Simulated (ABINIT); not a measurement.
Write the native input for ABINIT 10.8.3 (patched build) that does the following.

```yaml
Task: single point
Functional: r2SCAN
Potentials_or_basis: JTH PAW PBE v2.0
Cutoff: 653 eV
k_mesh: 7 × 7 × 7
Occupations: gaussian, width 0.05 eV
Spin: no spin polarisation
Hubbard_terms: Tb f U = 3 eV
Double_counting_usepawu: 1
Fine-grid_cutoff: 1251.72 eV
```

Crystal: TbO.

```xyz
2
Lattice="2.7838 0.0000 0.0000 0.0000 2.7838 0.0000 0.0000 0.0000 2.7838" Properties=species:S:1:pos:R:3 pbc="T T T"
Tb    0.0000    0.0000    0.0000
O     1.3919    1.3919    1.3919
```

The cell comes from a database or a generator and needn't be the stable form of this composition.

The input as run:

run.abi

```
# Pseudopotentials
pp_dirpath "./"
pseudos "Tb.GGA_PBE-JTH.xml, O.GGA_PBE-JTH.xml"

# Structure
acell 3*1.0
rprim
     5.2606914898     0.0000000000     0.0000000000
     0.0000000000     5.2606914898     0.0000000000
     0.0000000000     0.0000000000     5.2606914898
ntypat 2
znucl 65 8
natom 2
typat 1 2
xred
     0.0000000000     0.0000000000     0.0000000000
     0.5000000000     0.5000000000     0.5000000000

# Plane-wave basis
ecut 24.0
pawecutdg 46.0

# k points
kptopt 1
ngkpt 7 7 7
nshiftk 1
shiftk 0.0 0.0 0.0

# Exchange and correlation
ixc -497498
usekden 1
pawxcdev 0

# Bands and occupations
nband 20
occopt 7
tsmear 0.00183747

# DFT+U
usepawu 1
lpawu 3 -1
upawu 3.0 0.0 eV
jpawu 0.0 0.0 eV

# SCF cycle
nstep 100
tolvrs 1.0e-7

# Output
iomode 3
prtwf 0
prtden 0
prteig 0
prtebands 0
enunit 2
```

Potentials or basis: JTH PAW PBE v2.0.

Command:

```sh
$ abinit run.abi > log 2>&1
```

Results of the run:

```
Pressure                                              : 44.9 GPa
Band gap on the k mesh                                : none (metal or under the smearing width)
Valence electrons inside the program's atomic spheres : Tb 17.11; O 4.62
```

Caveat: the pressure on the cell as given is tens of GPa; the PAW data sets were made with another functional, which shifts forces and pressure a little; an odd number of electrons without spin polarisation forces a metal; a magnetic or distorted state may lie lower; the run has no spin polarisation; U without spin polarisation on a metal has little footing.

Wall time 94 s on 1 thread of Arm Neoverse V1 (shared host), peak memory 0.13 GiB.
